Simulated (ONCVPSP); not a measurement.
# Cm: generating and testing an ONCV potential

Do these settings give a usable potential? It is generated, then checked for transferability, scattering, ghosts and hardness.

The numbers are computed with ONCVPSP 4.0.1 (PBE, scalar-relativistic, spin-unpolarised reference atom).

## 1. The atom and the settings

Typed settings, in words:

```
element                 : curium (Cm, Z = 96)
type                    : optimised norm-conserving Vanderbilt (ONCV)
frozen core             : [Xe] 4f14
valence charge          : 28
reference configuration : 5d10 5f7 6s2 6p6 6d1 7s2
partial waves           : 6s+7s: rc 2.40 bohr, ncon 3, nbas 7, qcut 4.4 1/bohr, 2 projectors; 6p: rc 2.15 bohr, ncon 4, nbas 8, qcut 7 1/bohr, 2 projectors, debl 1.9 Ha; 5d+6d: rc 1.30 bohr, ncon 4, nbas 8, qcut 14.2 1/bohr, 2 projectors; 5f: rc 1.25 bohr, ncon 4, nbas 8, qcut 16 1/bohr, 2 projectors, debl 2.9 Ha
local potential         : polynomial inside 0.95 bohr (lpopt 5, dvloc0 0 Ha)
core correction         : Teter function fitted to the true core (icmod 2), fcfact 0.6
```

The outer shells as boxes (Hund's rule for the drawing; the calculation is spin-unpolarised):

```
[Xe] core
4f [↑↓][↑↓][↑↓][↑↓][↑↓][↑↓][↑↓]
5d [↑↓][↑↓][↑↓][↑↓][↑↓]
5f [↑ ][↑ ][↑ ][↑ ][↑ ][↑ ][↑ ]
6s [↑↓]
6p [↑↓][↑↓][↑↓]
6d [↑ ][  ][  ][  ][  ]
7s [↑↓]
```

The nodes and maxima of the atom's own shells, from an earlier all-electron run, set the scale for the radii.

All-electron outer shells of the reference configuration (PBE, scalar-relativistic, ld1.x):

| shell | level (eV) | outermost node (bohr) | outermost maximum (bohr) |
| --- | --- | --- | --- |
| 5p | -247.49 | 0.38 | 0.65 |
| 5d | -121.04 | 0.40 | 0.73 |
| 6s | -56.05 | 0.72 | 1.23 |
| 6p | -25.95 | 0.82 | 1.49 |
| 5f | -6.80 | 0.40 | 0.91 |
| 7s | -4.53 | 1.60 | 3.23 |
| 6d | -2.01 | 0.98 | 2.25 |
| 7p | -1.11 | 2.06 | 4.82 |

## 2. The generation run

The input, Cm.dat:

```
# ATOM AND REFERENCE CONFIGURATION
# atsym  z   nc   nv     iexc    psfile
  Cm 96.00   12    6        4      upf
#
#   n    l    f
    1    0    2.00
    2    0    2.00
    2    1    6.00
    3    0    2.00
    3    1    6.00
    3    2   10.00
    4    0    2.00
    4    1    6.00
    4    2   10.00
    4    3   14.00
    5    0    2.00
    5    1    6.00
    5    2   10.00
    5    3    7.00
    6    0    2.00
    6    1    6.00
    6    2    1.00
    7    0    2.00
#
# PSEUDOPOTENTIAL AND OPTIMIZATION
# lmax
    3
#
#   l,   rc,      ep,       ncon, nbas, qcut
    0    2.40    0.00    3    7    4.40
    1    2.15    0.00    4    8    7.00
    2    1.30    0.00    4    8   14.20
    3    1.25    0.00    4    8   16.00
#
# LOCAL POTENTIAL
# lloc, lpopt,  rc(5),   dvloc0
    4    5    0.95    0.00
#
# VANDERBILT-KLEINMAN-BYLANDER PROJECTORs
# l, nproj, debl
    0    2    1.70
    1    2    1.90
    2    2    1.90
    3    2    2.90
#
# MODEL CORE CHARGE
# icmod, fcfact, rcfact
    2    0.60    0.60
#
# LOG DERIVATIVE ANALYSIS
# epsh1, epsh2, depsh
   -6.00    5.00    0.04
#
# OUTPUT GRID
# rlmax, drl
    6.00    0.01
#
# TEST CONFIGURATIONS
# ncnf
    4
# nvcnf
#   n    l    f
    6
    5    2   10.00
    5    3    7.00
    6    0    2.00
    6    1    6.00
    6    2    1.00
    7    0    1.00
#
    6
    5    2   10.00
    5    3    7.00
    6    0    2.00
    6    1    6.00
    6    2    1.00
    7    0    0.00
#
    6
    5    2   10.00
    5    3    7.00
    6    0    2.00
    6    1    6.00
    6    2    0.00
    7    0    0.00
#
    6
    5    2   10.00
    5    3    6.00
    6    0    2.00
    6    1    6.00
    6    2    1.00
    7    0    2.00
#
```

Run with:

```sh
$ oncvpsp.x < Cm.dat > Cm.out
```

Output in Cm.out (without the consistency checks and plot data):

```text
ONCVPSP  (Optimized Norm-Conservinng Vanderbilt PSeudopotential)
scalar-relativistic version 4.0.1

#   n    l    f        energy (Ha)
    1    0    2.00    -4.7401446E+03
    2    0    2.00    -9.0109618E+02
    2    1    6.00    -7.3588666E+02
    3    0    2.00    -2.3071916E+02
    3    1    6.00    -1.8536744E+02
    3    2   10.00    -1.4883270E+02
    4    0    2.00    -6.0355105E+01
    4    1    6.00    -4.5581797E+01
    4    2   10.00    -3.1686437E+01
    4    3   14.00    -1.7283674E+01
    5    0    2.00    -1.3756149E+01
    5    1    6.00    -9.0951791E+00
    5    2   10.00    -4.4482646E+00
    5    3    7.00    -2.4988151E-01
    6    0    2.00    -2.0598901E+00
    6    1    6.00    -9.5364642E-01
    6    2    1.00    -7.3749538E-02
    7    0    2.00    -1.6635620E-01

Reference configufation results
  iterations    31
  all-electron total energy (Ha)   -3.12256561D+04

Begin loop to  construct optimized pseudo wave functions
and semi-local pseudopoentials for all angular momenta

Calculating optimized projector #   1

 for l=   0

    Fraction of norm inside rc  0.981015
    Optimizing pswf for qcut=   4.40 a_B^-1,  ecut=   9.67 Ha
    Residual kinetic energy error=  1.07D-05 Ha

    Energy error per electron        Cutoff
         Ha          eV             Ha
         0.01000     0.27211        2.81
         0.00100     0.02721        4.38
         0.00010     0.00272        7.81
         0.00001     0.00027       10.04

Calculating optimized projector #   2

 for l=   0

    Fraction of norm inside rc  0.110211
    Optimizing pswf for qcut=   4.40 a_B^-1,  ecut=   9.67 Ha
    Residual kinetic energy error=  3.56D-05 Ha

    Energy error per electron        Cutoff
         Ha          eV             Ha
         0.01000     0.27211        2.45
         0.00100     0.02721        6.19
         0.00010     0.00272        8.79
         0.00001     0.00027       19.58

   Wellstate for l =  1  n =  8
     eigenvalue =   0.9464
     asymptotic potential =   1.4464
     half-point radius =  5.2097

Calculating optimized projector #   1

 for l=   1

    Fraction of norm inside rc  0.815518
    Optimizing pswf for qcut=   7.00 a_B^-1,  ecut=  24.47 Ha
    Residual kinetic energy error=  1.08D-07 Ha

    Energy error per electron        Cutoff
         Ha          eV             Ha
         0.01000     0.27211       10.97
         0.00100     0.02721       15.29
         0.00010     0.00272       18.25
         0.00001     0.00027       20.71

Calculating optimized projector #   2

 for l=   1

    Fraction of norm inside rc  0.080687
    Optimizing pswf for qcut=   7.00 a_B^-1,  ecut=  24.47 Ha
    Residual kinetic energy error=  3.58D-07 Ha

    Energy error per electron        Cutoff
         Ha          eV             Ha
         0.01000     0.27211       10.01
         0.00100     0.02721       15.17
         0.00010     0.00272       18.53
         0.00001     0.00027       21.38

Calculating optimized projector #   1

 for l=   2

    Fraction of norm inside rc  0.949630
    Optimizing pswf for qcut=  14.20 a_B^-1,  ecut= 100.78 Ha
    Residual kinetic energy error=  2.88D-08 Ha

    Energy error per electron        Cutoff
         Ha          eV             Ha
         0.01000     0.27211       46.50
         0.00100     0.02721       57.53
         0.00010     0.00272       67.68
         0.00001     0.00027       76.24

Calculating optimized projector #   2

 for l=   2

    Fraction of norm inside rc  0.034683
    Optimizing pswf for qcut=  14.20 a_B^-1,  ecut= 100.78 Ha
    Residual kinetic energy error=  1.96D-09 Ha

    Energy error per electron        Cutoff
         Ha          eV             Ha
         0.01000     0.27211       34.16
         0.00100     0.02721       45.63
         0.00010     0.00272       55.76
         0.00001     0.00027       64.64

   Wellstate for l =  3  n =  7
     eigenvalue =   2.6501
     asymptotic potential =   3.1501
     half-point radius =  3.3849

Calculating optimized projector #   1

 for l=   3

    Fraction of norm inside rc  0.604927
    Optimizing pswf for qcut=  16.01 a_B^-1,  ecut= 128.16 Ha
    Residual kinetic energy error=  2.53D-08 Ha

    Energy error per electron        Cutoff
         Ha          eV             Ha
         0.01000     0.27211       62.47
         0.00100     0.02721       78.15
         0.00010     0.00272       91.32
         0.00001     0.00027      102.08

Calculating optimized projector #   2

 for l=   3

    Fraction of norm inside rc  0.063819
    Optimizing pswf for qcut=  16.01 a_B^-1,  ecut= 128.16 Ha
    Residual kinetic energy error=  5.76D-09 Ha

    Energy error per electron        Cutoff
         Ha          eV             Ha
         0.01000     0.27211       55.69
         0.00100     0.02721       73.25
         0.00010     0.00272       88.15
         0.00001     0.00027      100.53

Construct Vanderbilt / Kleinmman-Bylander projectors

B matrix Hermiticity error, ll=   0
   1   2    2.0958E-04

  Orthonormal projector coefficients  2.0256E+01  1.3368E+00

B matrix Hermiticity error, ll=   1
   1   2   -2.0306E-04

  Orthonormal projector coefficients  1.4112E+01  1.0716E+00

B matrix Hermiticity error, ll=   2
   1   2    8.5272E-04

  Orthonormal projector coefficients  8.6041E+00  1.4349E+00

B matrix Hermiticity error, ll=   3
   1   2   -5.6622E-04

  Orthonormal projector coefficients  6.2688E-01  2.3878E-01

Model core correction analysis
  based on d2Exc/dn_idn_j

d2excae - all-electron derivatives

   -2.567454D-02   -1.564212D-02   -8.301552D-03   -4.030071D-03
   -8.003436D-04   -6.724451D-04
   -1.564217D-02   -1.573484D-02   -1.537837D-02   -1.148866D-02
   -3.873348D-03   -1.951590D-03
   -8.301458D-03   -1.537820D-02   -2.237477D-02   -1.769482D-02
   -4.355264D-03   -1.338604D-03
   -4.030028D-03   -1.148846D-02   -1.769476D-02   -1.992043D-02
   -9.036160D-03   -3.172089D-03
   -8.003413D-04   -3.873200D-03   -4.355156D-03   -9.036036D-03
   -1.626891D-02   -1.696286D-02
   -6.724469D-04   -1.951287D-03   -1.338397D-03   -3.171348D-03
   -1.696037D-02   -2.337618D-02

d2excps - pseudofunction derivatives with no core correction

   -3.757367D-02   -2.056564D-02   -1.854915D-02   -5.499531D-03
   -1.336751D-03   -1.434695D-03
   -2.056584D-02   -1.837717D-02   -1.739205D-02   -1.314997D-02
   -4.085999D-03   -2.017167D-03
   -1.854942D-02   -1.739203D-02   -1.891300D-02   -1.494071D-02
   -4.198086D-03   -1.331913D-03
   -5.499522D-03   -1.314979D-02   -1.494052D-02   -2.011933D-02
   -9.006870D-03   -3.052236D-03
   -1.336772D-03   -4.085848D-03   -4.197961D-03   -9.006750D-03
   -1.632116D-02   -1.699909D-02
   -1.434720D-03   -2.016862D-03   -1.331486D-03   -3.051494D-03
   -1.699661D-02   -2.337592D-02

rms 2nd derivative error    3.551815E-03

amplitude prefactor, scale prefactor
    5.8101    1.3667

d2excps - pseudofunction derivatives with core correction

   -2.523190D-02   -1.594749D-02   -1.351864D-02   -5.124143D-03
   -8.208227D-04   -9.566997D-04
   -1.594752D-02   -1.640419D-02   -1.569574D-02   -1.297441D-02
   -3.929071D-03   -1.860187D-03
   -1.351866D-02   -1.569572D-02   -1.619247D-02   -1.479436D-02
   -3.978078D-03   -1.067387D-03
   -5.124121D-03   -1.297423D-02   -1.479417D-02   -2.011088D-02
   -9.000624D-03   -3.038160D-03
   -8.208197D-04   -3.928920D-03   -3.977956D-03   -9.000503D-03
   -1.629472D-02   -1.697724D-02
   -9.567041D-04   -1.859880D-03   -1.067175D-03   -3.037418D-03
   -1.697476D-02   -2.335005D-02

rms 2nd derivative error    1.810605E-03

Pseudoatom total energy -321.557851

Diagnostic tests using Vanderbilt-Kleinman-Bylander pseudopotentials
  1 or more projectors used as specified by nproj input data

   l    rcore       rmatch      e in        delta e   norm test  slope test

   0   2.4004725   2.4733561  -2.0598901   0.0000092   1.0002155   1.0002046
   0   2.4004725   2.4733561  -0.1663562   0.0000070   1.0000535   0.9999754

   1   2.1554259   2.2208693  -0.9536464  -0.0000016   1.0001119   1.0001203
   1   2.1554259   2.2208693   0.9463536   0.0000188   1.0002812   1.0002812

   2   1.3040754   1.3436700  -4.4482646   0.0000239   1.0004002   1.0004221
   2   1.3040754   1.3436700  -0.0737495   0.0000289   1.0002162   1.0001749

   3   1.2505954   1.2885662  -0.2498815   0.0002042   1.0002520   1.0004773
   3   1.2505954   1.2885662   2.6501185   0.0004454   1.0005573   1.0005573

 Testing for bound ghosts
   n   l    E NL Schr. Eq   E Basis Diag.   E Cutoff

       0                      -12.660747     33.24  WARNING - GHOST(-)
   1   0       -2.059881       -2.059820     33.24
   2   0       -0.166349       -0.154403     33.24

       1                       -7.195656     65.32  WARNING - GHOST(-)
   2   1       -0.953648       -0.953634     65.32

   3   2       -4.448241       -4.448240    204.14
   4   2       -0.073721        0.076972    204.14

   4   3       -0.249677       -0.242837    248.32

 Testing for highly-localized positive-energy ghosts
       l    <radius>/rc     E Basis Diag.   E Cutoff

       0        0.998637        2.684892     33.24  WARNING - GHOST(+)

Test configuration 0

   n   l     f        eae           eps        diff
   1   0  2.0000-4740.14456048
   2   0  2.0000 -901.09617575
   2   1  6.0000 -735.88666350
   3   0  2.0000 -230.71916130
   3   1  6.0000 -185.36743884
   3   2 10.0000 -148.83270103
   4   0  2.0000  -60.35510509
   4   1  6.0000  -45.58179679
   4   2 10.0000  -31.68643659
   4   3 14.0000  -17.28367390
   5   0  2.0000  -13.75614870
   5   1  6.0000   -9.09517914
   5   2 10.0000   -4.44826456   -4.44824070    2.39D-05
   5   3  7.0000   -0.24988151   -0.24967731    2.04D-04
   6   0  2.0000   -2.05989006   -2.05988081    9.24D-06
   6   1  6.0000   -0.95364642   -0.95364802   -1.60D-06
   6   2  1.0000   -0.07374954   -0.07372062    2.89D-05
   7   0  2.0000   -0.16635620   -0.16634916    7.05D-06

    Total energies and differences
      AE_ref= -3.12256561D+04  AE_tst= -3.12256561D+04  dif=  0.00D+00
      PS_ref= -3.21557851D+02  PS_tst= -3.21557851D+02  dif= -1.71D-13
      PSP excitation error=  1.71D-13

Test configuration 1

   n   l     f        eae           eps        diff
   1   0  2.0000-4740.38169311
   2   0  2.0000 -901.33230017
   2   1  6.0000 -736.12279464
   3   0  2.0000 -230.95495246
   3   1  6.0000 -185.60323064
   3   2 10.0000 -149.06846491
   4   0  2.0000  -60.59098764
   4   1  6.0000  -45.81767896
   4   2 10.0000  -31.92229946
   4   3 14.0000  -17.51950372
   5   0  2.0000  -13.99198447
   5   1  6.0000   -9.33104959
   5   2 10.0000   -4.68413929   -4.68551151   -1.37D-03
   5   3  7.0000   -0.48560175   -0.48582624   -2.24D-04
   6   0  2.0000   -2.29636862   -2.29678869   -4.20D-04
   6   1  6.0000   -1.18986085   -1.18964878    2.12D-04
   6   2  1.0000   -0.28776700   -0.28765533    1.12D-04
   7   0  1.0000   -0.36333840   -0.36336866   -3.03D-05

    Total energies and differences
      AE_ref= -3.12256561D+04  AE_tst= -3.12253936D+04  dif=  2.62D-01
      PS_ref= -3.21557851D+02  PS_tst= -3.21295226D+02  dif=  2.63D-01
      PSP excitation error= -1.63D-04

Test configuration 2

   n   l     f        eae           eps        diff
   1   0  2.0000-4740.65808961
   2   0  2.0000 -901.60723908
   2   1  6.0000 -736.39774501
   3   0  2.0000 -231.22917734
   3   1  6.0000 -185.87745222
   3   2 10.0000 -149.34267322
   4   0  2.0000  -60.86531688
   4   1  6.0000  -46.09200579
   4   2 10.0000  -32.19659781
   4   3 14.0000  -17.79373307
   5   0  2.0000  -14.26617465
   5   1  6.0000   -9.60530148
   5   2 10.0000   -4.95844782   -4.96229273   -3.84D-03
   5   3  7.0000   -0.75912381   -0.76017070   -1.05D-03
   6   0  2.0000   -2.57127841   -2.57244165   -1.16D-03
   6   1  6.0000   -1.46269050   -1.46221197    4.79D-04
   6   2  1.0000   -0.53375787   -0.53357171    1.86D-04

    Total energies and differences
      AE_ref= -3.12256561D+04  AE_tst= -3.12249220D+04  dif=  7.34D-01
      PS_ref= -3.21557851D+02  PS_tst= -3.20823316D+02  dif=  7.35D-01
      PSP excitation error= -5.09D-04

Test configuration 3

psatom: WARNING lschvkbb convergence error n,l,iter=   4   2   3
ea(ii),et,emin,emax -7.372062E-02 -8.109268E-02 -8.109268E-02 -8.109268E-02
run_config: WARNING for fully non-local PS atom, stg. 1
 WARNING no output for configuration 4

Test configuration 4

   n   l     f        eae           eps        diff
   1   0  2.0000-4740.62181146
   2   0  2.0000 -901.58412135
   2   1  6.0000 -736.37401751
   3   0  2.0000 -231.21916865
   3   1  6.0000 -185.86742320
   3   2 10.0000 -149.33225086
   4   0  2.0000  -60.85249073
   4   1  6.0000  -46.07863153
   4   2 10.0000  -32.18321743
   4   3 14.0000  -17.78180797
   5   0  2.0000  -14.24863014
   5   1  6.0000   -9.58288755
   5   2 10.0000   -4.92641769   -4.92300610    3.41D-03
   5   3  6.0000   -0.68528516   -0.68254640    2.74D-03
   6   0  2.0000   -2.47721925   -2.48864804   -1.14D-02
   6   1  6.0000   -1.33427892   -1.33271640    1.56D-03
   6   2  1.0000   -0.36381262   -0.36334593    4.67D-04
   7   0  2.0000   -0.41031768   -0.41086578   -5.48D-04

    Total energies and differences
      AE_ref= -3.12256561D+04  AE_tst= -3.12251945D+04  dif=  4.62D-01
      PS_ref= -3.21557851D+02  PS_tst= -3.21099663D+02  dif=  4.58D-01
      PSP excitation error=  3.39D-03
```

Wall time 4.8 s (1 thread of AMD EPYC 9R45, shared host).

Partial waves on a coarse radial grid (AE all-electron, PS pseudo):

```
r (bohr)    6p AE   6p PS    5d AE   5d PS
   0.120  -0.2031  0.0054   0.3003  0.0281
   0.240   0.3235  0.0236  -0.7218  0.1946
   0.360   0.0194  0.0598  -0.2854  0.5205
   0.480  -0.3986  0.1194   0.5830  0.8965
   0.600  -0.4673  0.2050   1.1379  1.1765
   0.720  -0.2553  0.3146   1.3083  1.2775
   0.840   0.0639  0.4406   1.2342  1.2108
   0.960   0.3718  0.5714   1.0513  1.0425
   1.080   0.6149  0.6930   0.8434  0.8414
   1.200   0.7803  0.7926   0.6516  0.6512
   1.320   0.8750  0.8613   0.4908  0.4906
   1.440   0.9128  0.8952   0.3632  0.3631
   1.560   0.9081  0.8955   0.2654  0.2653
   1.680   0.8743  0.8677   0.1921  0.1920
   1.800   0.8219  0.8194   0.1380  0.1380
   1.920   0.7587  0.7581   0.0986  0.0986
   2.040   0.6908  0.6907   0.0702  0.0702
   2.160   0.6222  0.6222   0.0498  0.0498
   2.280   0.5557  0.5556   0.0352  0.0352
   2.400   0.4928  0.4928   0.0249  0.0249
   2.520   0.4347  0.4346   0.0175  0.0175
   2.640   0.3817  0.3816   0.0123  0.0123
   2.760   0.3339  0.3338   0.0087  0.0087
   2.880   0.2912  0.2911   0.0061  0.0061
   3.000   0.2532  0.2532   0.0043  0.0043
   3.120   0.2198  0.2198   0.0030  0.0030
```

Densities times 4π (e/bohr³); a dash where the program caps the true core:

```
r (bohr)  pseudo valence  true core  model core
   0.120           4.072          –       277.2
   0.360           27.06          –       176.6
   0.600           52.26      76.59       68.62
   0.840           33.82      14.77       14.46
   1.080           15.17      2.133       1.187
   1.320           7.405     0.2624    0.003973
   1.560           4.035    0.03025    0.005344
   1.800           2.217   0.003388   8.967e-06
   2.040           1.207  0.0003779   0.0002393
   2.280          0.6735  4.216e-05   7.094e-07
   2.520          0.3978  4.726e-06   2.289e-05
   2.760          0.2526   5.67e-07           0
   3.000          0.1716      1e-07           0
```

## 3. The configuration tests of the same run

1 test gave no usable energy difference (5d10 5f7 6s2 6p6 6d0 7s0).

Energies count from the reference configuration 5d10 5f7 6s2 6p6 6d1 7s2; the error is all-electron less pseudo.

```tsv
valence configuration	charge	ΔE all-electron (eV)	error AE − PS (meV)
5d10 5f7 6s2 6p6 6d1 7s1	+1	7.142	-4.4
5d10 5f7 6s2 6p6 6d1 7s0	+2	19.974	-14
5d10 5f6 6s2 6p6 6d1 7s2	+1	12.560	+92
```

## 4. Scattering by logarithmic derivatives

Taken from the files of the generation run. The phase is arctan(r·R′/R) of the radial function R, unwrapped, with energies in Ha. A pole is an energy at which the radial function vanishes at the test radius. The pseudo phase is shifted by a multiple of π to meet the all-electron one at the reference energy. Levels narrower than the energy grid can be missing from the poles. The last column is the largest difference on the grid between −0.5 and +0.5 Ha.

| channel | radius (bohr) | reference (Ha) | poles AE | poles PS | window around the reference with phases within 0.05 rad (Ha) | largest difference near zero (rad) |
| --- | --- | --- | --- | --- | --- | --- |
| s | 2.43 | -0.17 | -1.95, 2.65 | -1.95, 2.15, 3.89 | below 2.1 | 0.006 |
| p | 2.18 | -0.95 | -0.29 | -0.29 | the whole range | 0.000 |
| d | 1.32 | -0.07 | -3.75 | -3.75 | the whole range | 0.000 |
| f | 1.27 | -0.25 | 2.02 | 2.02 | the whole range | 0.000 |

Phases (rad) along the scan:

```
E (Ha)    s AE    s PS    f AE    f PS
 -5.96   1.422   1.422   1.244   1.244
 -5.40   1.411   1.411   1.217   1.216
 -4.84   1.398   1.398   1.181   1.181
 -4.28   1.380   1.380   1.135   1.135
 -3.72   1.354   1.354   1.070   1.070
 -3.16   1.311   1.310   0.974   0.974
 -2.60   1.191   1.190   0.818   0.818
 -2.04  -1.430  -1.430   0.535   0.536
 -1.48  -1.792  -1.792   0.021   0.021
 -0.92  -1.947  -1.948  -0.613  -0.613
 -0.36  -2.279  -2.279  -1.035  -1.035
  0.20  -3.448  -3.451  -1.264  -1.264
  0.76  -4.296  -4.304  -1.399  -1.399
  1.32  -4.527  -4.540  -1.489  -1.489
  1.88  -4.629  -4.658  -1.556  -1.556
  2.44  -4.692  -4.802  -1.611  -1.611
  3.00  -4.743  -7.636  -1.661  -1.661
  3.56  -4.795  -7.817  -1.709  -1.709
  4.12  -4.864  -7.875  -1.760  -1.760
  4.68  -4.998  -7.922  -1.820  -1.819
```

## 5. Convergence and ghost test

From the same output: the cutoffs (Ha) at which the residual kinetic energy of the hardest occupied pseudo-wave falls to 1 and 0.1 mHa per electron are 78 Ha and 91 Ha.

The program's own ghost test: GHOST(-) flagged for s at -344.5 eV, p at -195.8 eV; GHOST(+) flagged for s at 73.1 eV.

Cutoff (Ha) at which the first wave of each channel reaches a given error (Ha per electron):

```
  error     s     p     d      f
1.0e-02   2.8  11.0  46.5   62.5
3.2e-03   3.5  13.3  52.3   70.6
1.0e-03   4.4  15.3  57.5   78.2
3.2e-04   6.6  16.8  62.8   85.0
1.0e-04   7.8  18.2  67.7   91.3
3.2e-05   8.9  19.5  71.9   97.0
1.0e-05  10.0  20.7  76.2  102.1
```

## 6. Summary of results

| quantity | value |
| --- | --- |
| cutoffs for 1 and 0.1 mHa per electron, occupied waves | 78 Ha and 91 Ha |
| bound ghosts | s at -344.52 eV, p at -195.80 eV |
| GHOST(+) flags | s at 73 eV |
| largest test error (AE − PS) | +92 meV, for 5d10 5f6 6s2 6p6 6d1 7s2 (1 test unsolved) |
| largest phase difference near zero energy, channels read | 0.006 rad |
| rms error of d²Exc/dn², without and with the model core | 3.55 and 1.81 mHa |

In words: A bound ghost (s, p) makes it unfit for use: electrons can fall into a state that the atom doesn't have. The worst unpolarised test, 5d10 5f6 6s2 6p6 6d1 7s2, is off by 92 meV on 12.6 eV; by total energies transferability rates as fair where solved. Of the tests 1 gave no usable energy difference, which is a warning in itself. By its cutoff, 78 Ha for the looser tolerance, it is very hard. At the looser tolerance the 5f wave is the slowest; 5d needs 58 Ha. Near zero energy the phases of the channels with partial waves agree within 0.006 rad. The program also flags highly localised states, GHOST(+) (s). These are tests on the free atom; a crystal test is still owed.
